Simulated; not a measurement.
# Ba2Bi: which structure is lowest, part 3 of 4

2 trial structures of Ba2Bi are relaxed, then compared.

DFT PBE, scalar-relativistic, plane waves, PAW.

## (9) Rough relaxation on the coarse mesh (candidate B)

The input, input.yaml:

```yaml
crystal:
  lattice:
    - [-2.0372290221, 2.8253715512, 6.083027338]
    - [2.0372290221, -2.8253715512, 6.083027338]
    - [2.0372290221, 2.8253715512, -6.083027338]
  atoms:
    - { symbol: Ba, position: [0.334, 0.334, 0.0] }
    - { symbol: Ba, position: [0.666, 0.666, 0.0] }
    - { symbol: Bi, position: [0.0, 0.0, 0.0] }
basis:
  ecutwfc: 420
kpoints:
  mp_grid: { grid: [6, 6, 6] }
hamiltonian:
  xc: pbe
scf:
  occupations: { method: gaussian, width: 0.1 }
  lower_state_search: "off"
output:
  forces: true
  stress: true
  eigenvalues: true
relax:
  adjacent_minimum: "off"
  f_tol: 0.04
  max_steps: 70
  cell: { stress_tol: 0.4 }
```

Started as:

```
dft run input.yaml --threads 1 --pin off --max-ram 2560MiB --backend cpu --events-out ev --progress --plain --runs-dir out
```

The program printed:

```text
Warning: RAYON_NUM_THREADS=1 ignored (pool sized by the plan → 1); use --threads N
basis.fft_grid_basis auto: the FFT boxes are laid along the combinations [[1, 0, 1], [0, 1, 1], [0, 0, 1]] of the cell's own vectors, 5.651, 4.074 and 7.010 Å long. The dense box has 40×30×48 points. Along the cell's own vectors, as sized, it would have 48×48×48, 1.92 times as many. Of the 8 symmetry operations that the crystal satisfies within crystal.symmetry.tolerance (time reversal apart; of a slab, those that keep its plane) the dense box along the cell's own vectors carries 8, and the one as laid loses 6 of those. basis.fft_grid_basis: typed keeps the cell's own vectors: state it where this run's energies or levels are differenced outside the engine with another run's, or held beside a run that keeps those vectors.
Engine: dft, x86_64-unknown-linux-gnu
Pseudopotentials: kind: paw
Pseudopotential: Ba, paw, valence charge 10, recommended cutoff 420 eV (normal), Ba.paw
Pseudopotential: Bi, paw, valence charge 15, recommended cutoff 420 eV (normal), Bi.paw
Functional definition: PBE
  parameter kappa = 0.804
  parameter beta = 0.06672455060314922
  exchange = pbe_x(kappa = kappa, mu = beta*pi^2/3)
  correlation = pbe_c(beta = beta)
Crystal: 3 atoms, lattice volume = 140.054 Å³
Basis set: ecut = 420 eV, 2759 PW (Γ), FFT grids on a1+a3, a2+a3, a3, exchange–correlation on 80×60×96 points (8 copies of the dense FFT grid, shifted against one another)
Bands: 22, of which v1, the nominal top of the filled ones, is band 18 counted from 1 (17 counted from 0)
Symmetry: 8 space group operations
Space group: Immm (ITA 71), of the structure as read, at distance tolerance 5.2e-5 Å
k-points: 46 of 216
Non-local potential: Ba, projectors of the file, l = 0: 3, l = 1: 2, l = 2: 2, l = 3: 2
Non-local potential: Bi, projectors of the file, l = 0: 2, l = 1: 2, l = 2: 2, l = 3: 2
PAW form: soft (Blöchl's): semilocal exchange-correlation on the pseudo side does not see the compensation charge
PAW one-centre angular grid: Ba, 194 points (default); XC on 64 Gauss nodes
PAW one-centre angular grid: Bi, 590 points (default); XC on 64 Gauss nodes
Initial density: superposition of atomic densities (neutral atoms: chi_scale 0, normalization atom), corrected by the library's trained network
Initial wavefunctions: pseudopotential atomic-orbital guess
Functional: x = pbe(κ = 0.804, μ = 0.2195149727645171), c = pbe(β = 0.06672455060314922)
SCF iter   1: F=—  HF=-24296.868681 eV  |F-HF|=—  |Δ(HF+E_count)|=         —  Δρ=1.91e-3  dr2=7.38e-3  ethr=1.77e-3  ⟨swp⟩=8.1  Hψ=5448  notcnv=0
preconditioner: auto → Kerker (q_TF=auto, 2.165 Å⁻¹)  [metal: Δε(μ)=0.025 eV  Ē_g=2.532 eV  σ=0.100 eV  W_gap=0.14  n_scr=28 (ndim 8)  ℏωp=8.3 eV  f_vac=0.000  D(μ)=4.57/eV (n_scr^D=34)]
SCF iter   2: F=—  HF=-24296.868909 eV  |F-HF|=—  |Δ(HF+E_count)|=   2.28e-4  Δρ=1.26e-3  dr2=3.00e-3  ethr=2.11e-5  ⟨swp⟩=2.5  Hψ=2089  notcnv=0
SCF iter   3: F=—  HF=-24296.869606 eV  |F-HF|=—  |Δ(HF+E_count)|=   6.97e-4  Δρ=4.45e-4  dr2=4.35e-4  ethr=8.57e-6  ⟨swp⟩=2.7  Hψ=1708  notcnv=0
SCF iter   4: F=—  HF=-24296.869622 eV  |F-HF|=—  |Δ(HF+E_count)|=   1.57e-5  Δρ=1.48e-4  dr2=3.54e-5  ethr=1.24e-6  ⟨swp⟩=3.0  Hψ=1818  notcnv=0
SCF iter   5: F=—  HF=-24296.869635 eV  |F-HF|=—  |Δ(HF+E_count)|=   1.38e-5  Δρ=3.59e-5  dr2=2.51e-6  ethr=1.01e-7  ⟨swp⟩=2.9  Hψ=1861  notcnv=0
SCF iter   6: F=—  HF=-24296.869637 eV  |F-HF|=—  |Δ(HF+E_count)|=   1.17e-6  Δρ=8.69e-6  dr2=1.43e-7  ethr=7.16e-9  ⟨swp⟩=2.3  Hψ=1353  notcnv=0
SCF iter   7: F=-24296.869637 eV  HF=-24296.869637 eV  |F-HF|=2.47e-9  |Δ(HF+E_count)|=   6.89e-8  Δρ=2.18e-6  dr2=1.12e-8  ethr=2.86e-10  ⟨swp⟩=6.5  Hψ=4966  notcnv=0
SCF 1 converged in 7 iterations: F = -24296.869637 eV  dr2 = 1.12e-8
relax step   1: F+E_penalty+E_count = -24296.86963660 eV  Δ(F+E_penalty+E_count) = +0.000e0 eV  max|allowed force component| = 4.411e-1 eV/Å  Δτ_max = 0.0000 Å  P = -1.701 GPa  Ω = 140.054 Å³  (7 SCF iters, dr2 threshold 1.00e-7 eV, accepted)
Crystal: 3 atoms, lattice volume = 132.751 Å³
Basis set: ecut = 420 eV, 2589 PW (Γ), FFT grids on a1+a3, a2+a3, a3, exchange–correlation on 80×60×96 points (8 copies of the dense FFT grid, shifted against one another)
Initial density: handed on by an earlier stage of this run
Initial wavefunctions: those handed on with the density
iter 1 solved again at ethr=2.42e-4 eV; its pass at ethr=3.10e-3 eV (dr2=8.47e-2 eV) is discarded
SCF iter   1: F=—  HF=-24297.180460 eV  |F-HF|=—  |Δ(HF+E_count)|=         —  Δρ=4.53e-3  dr2=8.75e-2  ethr=2.42e-4  ⟨swp⟩=1.3  Hψ=7591  notcnv=0
preconditioner: auto → Kerker (q_TF=auto, 2.185 Å⁻¹)  [metal: Δε(μ)=0.021 eV  Ē_g=10.644 eV  σ=0.100 eV  W_gap=0.12  n_scr=28 (ndim 8)  ℏωp=14.8 eV  f_vac=0.000  D(μ)=4.67/eV (n_scr^D=34)]
SCF iter   2: F=—  HF=-24297.166951 eV  |F-HF|=—  |Δ(HF+E_count)|=   1.35e-2  Δρ=2.92e-3  dr2=4.14e-2  ethr=2.42e-4  ⟨swp⟩=1.3  Hψ=1108  notcnv=0
SCF iter   3: F=—  HF=-24297.156146 eV  |F-HF|=—  |Δ(HF+E_count)|=   1.08e-2  Δρ=5.85e-4  dr2=5.65e-4  ethr=1.18e-4  ⟨swp⟩=2.2  Hψ=1792  notcnv=0
SCF iter   4: F=—  HF=-24297.156220 eV  |F-HF|=—  |Δ(HF+E_count)|=   7.39e-5  Δρ=1.88e-4  dr2=1.47e-4  ethr=1.62e-6  ⟨swp⟩=2.1  Hψ=1619  notcnv=0
SCF iter   5: F=—  HF=-24297.156213 eV  |F-HF|=—  |Δ(HF+E_count)|=   7.64e-6  Δρ=4.89e-5  dr2=7.17e-6  ethr=4.19e-7  ⟨swp⟩=2.7  Hψ=1725  notcnv=0
SCF iter   6: F=-24297.156214 eV  HF=-24297.156214 eV  |F-HF|=4.83e-8  |Δ(HF+E_count)|=   1.53e-6  Δρ=1.06e-5  dr2=2.40e-7  ethr=8.57e-10  ⟨swp⟩=8.2  Hψ=7660  notcnv=0
SCF 2 converged in 6 iterations: F = -24297.156214 eV  dr2 = 2.40e-7
relax step   2: F+E_penalty+E_count = -24297.15621421 eV  Δ(F+E_penalty+E_count) = -2.866e-1 eV  max|allowed force component| = 1.838e-1 eV/Å  Δτ_max = 0.0997 Å  P = -1.129 GPa  Ω = 132.751 Å³  energy of the carried Pulay correction = +3.669e-4 eV  (6 SCF iters, dr2 threshold 3.00e-7 eV, accepted)
Crystal: 3 atoms, lattice volume = 125.111 Å³
Basis set: ecut = 420 eV, 2425 PW (Γ), FFT grids on a1+a3, a2+a3, a3, exchange–correlation on 80×60×96 points (8 copies of the dense FFT grid, shifted against one another)
iter 1 solved again at ethr=2.45e-4 eV; its pass at ethr=3.10e-3 eV (dr2=8.56e-2 eV) is discarded
SCF iter   1: F=—  HF=-24297.323934 eV  |F-HF|=—  |Δ(HF+E_count)|=         —  Δρ=4.76e-3  dr2=8.67e-2  ethr=2.45e-4  ⟨swp⟩=2.2  Hψ=8251  notcnv=0
preconditioner: auto → Kerker (q_TF=auto, 2.206 Å⁻¹)  [metal: Δε(μ)=0.024 eV  Ē_g=10.738 eV  σ=0.100 eV  W_gap=0.14  n_scr=20 (ndim 8)  ℏωp=15.2 eV  f_vac=0.000  D(μ)=4.36/eV (n_scr^D=34)]
SCF iter   2: F=—  HF=-24297.312493 eV  |F-HF|=—  |Δ(HF+E_count)|=   1.14e-2  Δρ=3.02e-3  dr2=4.10e-2  ethr=2.45e-4  ⟨swp⟩=1.2  Hψ=1076  notcnv=0
SCF iter   3: F=—  HF=-24297.304066 eV  |F-HF|=—  |Δ(HF+E_count)|=   8.43e-3  Δρ=7.82e-4  dr2=8.73e-4  ethr=1.17e-4  ⟨swp⟩=2.2  Hψ=1638  notcnv=0
SCF iter   4: F=—  HF=-24297.304321 eV  |F-HF|=—  |Δ(HF+E_count)|=   2.55e-4  Δρ=2.45e-4  dr2=3.69e-4  ethr=2.49e-6  ⟨swp⟩=2.2  Hψ=1775  notcnv=0
SCF iter   5: F=—  HF=-24297.304265 eV  |F-HF|=—  |Δ(HF+E_count)|=   5.62e-5  Δρ=7.75e-5  dr2=3.43e-5  ethr=1.05e-6  ⟨swp⟩=2.1  Hψ=1312  notcnv=0
SCF iter   6: F=—  HF=-24297.304260 eV  |F-HF|=—  |Δ(HF+E_count)|=   4.51e-6  Δρ=2.51e-5  dr2=4.03e-6  ethr=9.80e-8  ⟨swp⟩=2.3  Hψ=1782  notcnv=0
SCF iter   7: F=-24297.304259 eV  HF=-24297.304259 eV  |F-HF|=8.62e-8  |Δ(HF+E_count)|=   6.57e-7  Δρ=7.01e-6  dr2=1.99e-7  ethr=8.57e-10  ⟨swp⟩=8.2  Hψ=7697  notcnv=0
SCF 3 converged in 7 iterations: F = -24297.304259 eV  dr2 = 1.99e-7
relax step   3: F+E_penalty+E_count = -24297.30425928 eV  Δ(F+E_penalty+E_count) = -1.480e-1 eV  max|allowed force component| = 4.513e-2 eV/Å  Δτ_max = 0.0618 Å  P = -0.125 GPa  Ω = 125.111 Å³  energy of the carried Pulay correction = +7.724e-4 eV  (7 SCF iters, dr2 threshold 3.00e-7 eV, accepted)
Crystal: 3 atoms, lattice volume = 120.925 Å³
Basis set: ecut = 420 eV, 2349 PW (Γ), FFT grids on a1+a3, a2+a3, a3, exchange–correlation on 80×60×96 points (8 copies of the dense FFT grid, shifted against one another)
iter 1 solved again at ethr=1.13e-4 eV; its pass at ethr=3.10e-3 eV (dr2=3.94e-2 eV) is discarded
SCF iter   1: F=—  HF=-24297.455448 eV  |F-HF|=—  |Δ(HF+E_count)|=         —  Δρ=3.71e-3  dr2=3.96e-2  ethr=1.13e-4  ⟨swp⟩=2.0  Hψ=8630  notcnv=0
preconditioner: auto → Kerker (q_TF=auto, 2.219 Å⁻¹)  [metal: Δε(μ)=0.043 eV  Ē_g=10.818 eV  σ=0.100 eV  W_gap=0.24  n_scr=22 (ndim 8)  ℏωp=15.5 eV  f_vac=0.000  D(μ)=3.66/eV (n_scr^D=32)]
SCF iter   2: F=—  HF=-24297.450140 eV  |F-HF|=—  |Δ(HF+E_count)|=   5.31e-3  Δρ=2.46e-3  dr2=2.13e-2  ethr=1.13e-4  ⟨swp⟩=1.0  Hψ=1013  notcnv=0
SCF iter   3: F=—  HF=-24297.445549 eV  |F-HF|=—  |Δ(HF+E_count)|=   4.59e-3  Δρ=5.70e-4  dr2=3.79e-4  ethr=6.08e-5  ⟨swp⟩=2.4  Hψ=1580  notcnv=0
SCF iter   4: F=—  HF=-24297.445668 eV  |F-HF|=—  |Δ(HF+E_count)|=   1.20e-4  Δρ=2.02e-4  dr2=2.24e-4  ethr=1.08e-6  ⟨swp⟩=2.4  Hψ=1946  notcnv=0
SCF iter   5: F=—  HF=-24297.445619 eV  |F-HF|=—  |Δ(HF+E_count)|=   4.97e-5  Δρ=6.65e-5  dr2=1.88e-5  ethr=6.39e-7  ⟨swp⟩=2.5  Hψ=1558  notcnv=0
SCF iter   6: F=—  HF=-24297.445615 eV  |F-HF|=—  |Δ(HF+E_count)|=   3.48e-6  Δρ=1.71e-5  dr2=9.14e-7  ethr=5.37e-8  ⟨swp⟩=2.0  Hψ=1666  notcnv=0
SCF iter   7: F=-24297.445615 eV  HF=-24297.445615 eV  |F-HF|=1.41e-8  |Δ(HF+E_count)|=   7.17e-8  Δρ=4.33e-6  dr2=4.39e-8  ethr=8.57e-10  ⟨swp⟩=10.7  Hψ=7620  notcnv=0
SCF 4 converged in 7 iterations: F = -24297.445615 eV  dr2 = 4.39e-8
relax step   4: F+E_penalty+E_count = -24297.44561518 eV  Δ(F+E_penalty+E_count) = -1.414e-1 eV  max|allowed force component| = 1.728e-1 eV/Å  Δτ_max = 0.0246 Å  P = +0.657 GPa  Ω = 120.925 Å³  energy of the carried Pulay correction = +1.005e-3 eV  (7 SCF iters, dr2 threshold 3.00e-7 eV, accepted)
Crystal: 3 atoms, lattice volume = 120.287 Å³
Basis set: ecut = 420 eV, 2331 PW (Γ), FFT grids on a1+a3, a2+a3, a3, exchange–correlation on 80×60×96 points (8 copies of the dense FFT grid, shifted against one another)
iter 1 solved again at ethr=9.74e-5 eV; its pass at ethr=3.10e-3 eV (dr2=3.41e-2 eV) is discarded
SCF iter   1: F=—  HF=-24297.507187 eV  |F-HF|=—  |Δ(HF+E_count)|=         —  Δρ=2.94e-3  dr2=3.48e-2  ethr=9.74e-5  ⟨swp⟩=2.1  Hψ=8782  notcnv=0
preconditioner: auto → Kerker (q_TF=auto, 2.221 Å⁻¹)  [metal: Δε(μ)=0.026 eV  Ē_g=10.792 eV  σ=0.100 eV  W_gap=0.15  n_scr=30 (ndim 8)  ℏωp=15.5 eV  f_vac=0.000  D(μ)=3.43/eV (n_scr^D=32)]
SCF iter   2: F=—  HF=-24297.502478 eV  |F-HF|=—  |Δ(HF+E_count)|=   4.71e-3  Δρ=2.04e-3  dr2=1.99e-2  ethr=9.74e-5  ⟨swp⟩=1.0  Hψ=1012  notcnv=0
SCF iter   3: F=—  HF=-24297.498107 eV  |F-HF|=—  |Δ(HF+E_count)|=   4.37e-3  Δρ=5.02e-4  dr2=3.97e-4  ethr=5.67e-5  ⟨swp⟩=2.0  Hψ=1454  notcnv=0
SCF iter   4: F=—  HF=-24297.498232 eV  |F-HF|=—  |Δ(HF+E_count)|=   1.25e-4  Δρ=2.07e-4  dr2=2.64e-4  ethr=1.13e-6  ⟨swp⟩=2.5  Hψ=2054  notcnv=0
SCF iter   5: F=—  HF=-24297.498171 eV  |F-HF|=—  |Δ(HF+E_count)|=   6.10e-5  Δρ=8.55e-5  dr2=3.86e-5  ethr=7.55e-7  ⟨swp⟩=2.3  Hψ=1305  notcnv=0
SCF iter   6: F=—  HF=-24297.498164 eV  |F-HF|=—  |Δ(HF+E_count)|=   6.54e-6  Δρ=3.30e-5  dr2=5.83e-6  ethr=1.10e-7  ⟨swp⟩=2.3  Hψ=1711  notcnv=0
SCF iter   7: F=-24297.498163 eV  HF=-24297.498163 eV  |F-HF|=1.34e-7  |Δ(HF+E_count)|=   1.51e-6  Δρ=7.10e-6  dr2=2.38e-7  ethr=8.57e-10  ⟨swp⟩=9.9  Hψ=8479  notcnv=0
the search or the solves at the SCF's close seem to have found levels that the self-consistency loop had missed (the run counts 1). By its estimate they hold under 1e-12 electrons; where the run keeps them, the occupations were computed again with them
SCF 5 converged in 7 iterations: F = -24297.498163 eV  dr2 = 2.38e-7
relax step   5: F+E_penalty+E_count = -24297.49816267 eV  Δ(F+E_penalty+E_count) = -5.255e-2 eV  max|allowed force component| = 6.105e-2 eV/Å  Δτ_max = 0.0561 Å  P = +0.426 GPa  Ω = 120.287 Å³  energy of the carried Pulay correction = +1.041e-3 eV  (7 SCF iters, dr2 threshold 3.00e-7 eV, accepted)
Crystal: 3 atoms, lattice volume = 122.541 Å³
Basis set: ecut = 420 eV, 2403 PW (Γ), FFT grids on a1+a3, a2+a3, a3, exchange–correlation on 80×60×96 points (8 copies of the dense FFT grid, shifted against one another)
iter 1 solved again at ethr=1.23e-5 eV; its pass at ethr=3.10e-3 eV (dr2=4.30e-3 eV) is discarded
SCF iter   1: F=—  HF=-24297.509622 eV  |F-HF|=—  |Δ(HF+E_count)|=         —  Δρ=1.19e-3  dr2=4.89e-3  ethr=1.23e-5  ⟨swp⟩=3.0  Hψ=8688  notcnv=0
preconditioner: auto → Kerker (q_TF=auto, 2.214 Å⁻¹)  [metal: Δε(μ)=0.032 eV  Ē_g=10.818 eV  σ=0.100 eV  W_gap=0.18  n_scr=30 (ndim 8)  ℏωp=15.4 eV  f_vac=0.000  D(μ)=3.22/eV (n_scr^D=22)]
SCF iter   2: F=—  HF=-24297.508824 eV  |F-HF|=—  |Δ(HF+E_count)|=   7.98e-4  Δρ=8.21e-4  dr2=2.64e-3  ethr=1.23e-5  ⟨swp⟩=1.0  Hψ=1012  notcnv=0
SCF iter   3: F=—  HF=-24297.508155 eV  |F-HF|=—  |Δ(HF+E_count)|=   6.69e-4  Δρ=1.92e-4  dr2=1.38e-4  ethr=7.54e-6  ⟨swp⟩=2.7  Hψ=1637  notcnv=0
SCF iter   4: F=—  HF=-24297.508150 eV  |F-HF|=—  |Δ(HF+E_count)|=   4.89e-6  Δρ=1.12e-4  dr2=4.99e-5  ethr=3.93e-7  ⟨swp⟩=2.4  Hψ=1858  notcnv=0
SCF iter   5: F=—  HF=-24297.508133 eV  |F-HF|=—  |Δ(HF+E_count)|=   1.70e-5  Δρ=3.24e-5  dr2=2.18e-6  ethr=1.43e-7  ⟨swp⟩=2.1  Hψ=1785  notcnv=0
SCF iter   6: F=-24297.508133 eV  HF=-24297.508133 eV  |F-HF|=1.09e-7  |Δ(HF+E_count)|=   3.42e-7  Δρ=1.02e-5  dr2=2.45e-7  ethr=8.57e-10  ⟨swp⟩=8.5  Hψ=8415  notcnv=0
the search or the solves at the SCF's close seem to have found levels that the self-consistency loop had missed (the run counts 1). By its estimate they hold under 1e-12 electrons; where the run keeps them, the occupations were computed again with them
SCF 6 converged in 6 iterations: F = -24297.508133 eV  dr2 = 2.45e-7
relax step   6: F+E_penalty+E_count = -24297.50813262 eV  Δ(F+E_penalty+E_count) = -9.970e-3 eV  max|allowed force component| = 3.191e-2 eV/Å  Δτ_max = 0.0295 Å  P = -0.081 GPa  Ω = 122.541 Å³  energy of the carried Pulay correction = +9.142e-4 eV  (6 SCF iters, dr2 threshold 3.00e-7 eV, accepted)
Basis set: ecut = 420 eV, 2403 PW (Γ), FFT grids on a1+a3, a2+a3, a3, exchange–correlation on 64×64×90 points (8 copies of the dense FFT grid, shifted against one another)
Initial wavefunctions: pseudopotential atomic-orbital guess (no wavefunctions were taken with the density)
iter 1 solved again at ethr=3.74e-7 eV; its pass at ethr=3.10e-3 eV (dr2=1.31e-4 eV) is discarded
SCF iter   1: F=—  HF=-24297.508394 eV  |F-HF|=—  |Δ(HF+E_count)|=         —  Δρ=5.67e-4  dr2=1.79e-5  ethr=3.74e-7  ⟨swp⟩=3.2  Hψ=8733  notcnv=0
preconditioner: auto → Kerker (q_TF=auto, 2.214 Å⁻¹)  [metal: Δε(μ)=0.031 eV  Ē_g=10.817 eV  σ=0.100 eV  W_gap=0.17  n_scr=30 (ndim 8)  ℏωp=15.4 eV  f_vac=0.000  D(μ)=3.21/eV (n_scr^D=22)]
SCF iter   2: F=—  HF=-24297.510200 eV  |F-HF|=—  |Δ(HF+E_count)|=   1.81e-3  Δρ=2.87e-4  dr2=4.04e-6  ethr=5.11e-8  ⟨swp⟩=2.4  Hψ=1549  notcnv=0
SCF iter   3: F=—  HF=-24297.510842 eV  |F-HF|=—  |Δ(HF+E_count)|=   6.42e-4  Δρ=2.00e-5  dr2=4.55e-8  ethr=1.16e-8  ⟨swp⟩=2.0  Hψ=1599  notcnv=0
SCF iter   4: F=—  HF=-24297.510837 eV  |F-HF|=—  |Δ(HF+E_count)|=   5.28e-6  Δρ=2.34e-6  dr2=5.30e-9  ethr=1.30e-10  ⟨swp⟩=2.0  Hψ=1768  notcnv=0
SCF iter   5: F=-24297.510837 eV  HF=-24297.510837 eV  |F-HF|=1.46e-10  |Δ(HF+E_count)|=   1.65e-8  Δρ=4.61e-7  dr2=6.62e-10  ethr=5.49e-12  ⟨swp⟩=6.0  Hψ=5036  notcnv=0
SCF 7 converged in 5 iterations: F = -24297.510837 eV  dr2 = 6.62e-10
relax step   7: F+E_penalty+E_count = -24297.51083675 eV  Δ(F+E_penalty+E_count) = -2.704e-3 eV  max|allowed force component| = 3.175e-2 eV/Å  Δτ_max = 0.0000 Å  P = -0.027 GPa  Ω = 122.541 Å³  stress off target by 1.52e-1 GPa  SCF on the basis re-selected at this cell (its energy is not comparable with the rows above)  (5 SCF iters)
basis re-selected at this cell: Δ(F+E_penalty+E_count) = -2.704e-3 eV, ΔP = +0.053 GPa vs the last step (what re-selecting the basis moved, of the pressure what is left beyond the Pulay correction that the steps carried, after the strain that the cell walked since its last selection, with what the two solves' SCF thresholds leave and, on support functions, any second-order correction that the steps lacked; it is no measure of the basis error at this ecutwfc). The dense FFT grid was sized anew with the basis: this SCF ran on 32×32×45 points, the steps before it on 40×30×48, so part of this shift can come from that change (see relax.cell in the input reference). This SCF's stress stands 1.52e-1 GPa from its target on what of the cell is left free (relax.cell.stress_tol is 4.00e-1 GPa) and its largest allowed force component is 3.17e-2 eV/Å (relax.f_tol is 4.00e-2 eV/Å): within both
SCF converged after 5 iterations
Free energy (F): -24297.510837 eV
Harris-Foulkes:  -24297.510837 eV  (|F-HF|=1.46e-10)
Internal energy: -24297.494802 eV  (E = F + TS)
E sigma→0 (E₀):  -24297.502819 eV
Entropy (-TS):   -0.016035 eV (-5.345 meV/atom)
Fermi energy:    9.447064 eV
--- Per-component energies (eV) ---
  E_band       = -204.112285
  E_kinetic    = 641.256268
  E_local      = -2263.661025  (includes V_loc(G=0)·N_el)
  E_nonlocal   = 672.387662
  E_hartree    = 760.084048
  E_xc         = -486.980118
  E_vxc        = -415.447085  (∫ρ·V_xc dr)
  E_paw        = -21116.012184  (= ΣΔE_a)
  E_vpaw       = -358.815642  (= ΣTr[D̂ρ^β])
  E_aug_tail   = -0.000448  (compensation charges beyond the density's cutoff)
  E_ewald      = -2504.569006
  E_smearing   = -0.016035  (= −TS)
  E_closure    = 0.000000  (closes the sum)
  Σ components = -24297.510837   (vs F -24297.510837, Δ=0.00e0)
--- Forces (eV/Å), atoms counted from 1 ---
  atom   1  Ba     0.00000000     0.00000000    -0.03174869
  atom   2  Ba     0.00000000     0.00000000     0.03174869
  atom   3  Bi     0.00000000     0.00000000     0.00000000
  max |Σ_I F_I| component: 6.94e-18 eV/Å
--- Stress (GPa, compression-positive) ---
        0.088477       0.000000       0.000000
        0.000000      -0.018498       0.000000
        0.000000       0.000000      -0.151621
  P = ⅓ Tr σ = -0.0272 GPa (-0.272 kbar)
--- Band table (eV; the first three rows and the last of 46) ---
  k-point 0: bands = ["-19.3940", "-19.1368", "-12.6355", "-12.6245", "-12.6238", "-12.6201", "-12.6042", "-5.2500", "-4.5649", "-4.5603", "-4.2516", "-4.2506", "-4.0577", "-0.8907", "7.2161", "8.5364", "8.5615", "8.9336", "9.0724", "10.5544", "11.2726", "11.6685"]
  k-point 1: bands = ["-19.3736", "-19.1509", "-12.6343", "-12.6248", "-12.6236", "-12.6213", "-12.6020", "-5.2368", "-4.6215", "-4.5351", "-4.4314", "-4.2658", "-4.0091", "-0.7251", "7.4808", "7.5356", "7.9249", "9.4513", "10.0454", "11.1708", "11.2170", "11.6820"]
  k-point 2: bands = ["-19.3328", "-19.1789", "-12.6321", "-12.6257", "-12.6243", "-12.6225", "-12.5974", "-5.1925", "-4.7353", "-4.7348", "-4.3853", "-4.2965", "-4.0048", "-0.5868", "7.3142", "7.5716", "7.6825", "9.4877", "10.2472", "10.3826", "10.7170", "11.8120"]
  k-point 45: bands = ["-19.2757", "-19.2596", "-12.6333", "-12.6241", "-12.6234", "-12.6201", "-12.6042", "-5.0884", "-4.6989", "-4.6940", "-4.3316", "-4.1051", "-4.1046", "-0.6245", "6.5441", "8.5815", "8.9581", "8.9857", "9.6583", "11.0849", "11.0958", "11.5591"]
--- Relaxed structure (6 steps of the walk, 6 accepted, 1 SCFs on fresh bases) ---
  F+E_penalty+E_count = -24297.51083675 eV   max|allowed force component| = 3.175e-2 eV/Å   (the final SCF, on the basis selected at the relaxed cell)
  cell:  # Å, volume = 122.5407 Å³
    - [-2.3574358734532836, 2.3650116005933266, 5.494739313666449]
    - [2.3574358734532836, -2.3650116005933266, 5.494739313666449]
    - [2.3574358734532836, 2.3650116005933266, -5.494739313666449]
  atoms:
    - { symbol: Ba, position: [0.34227271732713277, 0.34227271732713277, 0.0] }
    - { symbol: Ba, position: [0.6577272826728671, 0.6577272826728671, 0.0] }
    - { symbol: Bi, position: [-1.9011624526055538e-19, -1.9011624526055538e-19, 0.0] }
```

Run time: 48 s. Hardware: 1 thread of Intel Xeon Platinum 8488C (Sapphire Rapids), shared host; peak memory 0.51 GiB.

Step by step:

```csv
step,E - E(step 1) (eV/cell),largest force component (eV/Å),pressure (GPa),volume (Å³)
1,0.0000,0.4411,-1.70,140.05
2,-0.2866,0.1838,-1.13,132.75
3,-0.4346,0.0451,-0.13,125.11
4,-0.5760,0.1728,0.66,120.93
5,-0.6285,0.0611,0.43,120.29
6,-0.6385,0.0319,-0.08,122.54
7,-0.6412,0.0317,-0.03,122.54
```

Step 1 is the start. Step 7 repeats the geometry before it on a plane-wave basis chosen anew for that cell, so its energy need not be comparable with the rows above.

Lengths and angles in the start's conventional setting:

|  | before | after | change |
| --- | --- | --- | --- |
| a (Å) | 4.074 | 4.715 | +15.7 % |
| b (Å) | 5.651 | 4.730 | -16.3 % |
| c (Å) | 12.166 | 10.989 | -9.7 % |
| volume (Å³/atom) | 46.68 | 40.85 | -12.5 % |
| shortest distance (Å) | 4.026 | 3.467 | -13.9 % |
| space group (0.01 Å) | Immm | Immm | same |

Forces and stress were held to the start's 8 operations: a distortion of lower symmetry was not tested.

(Continued in part 4 of 4.)
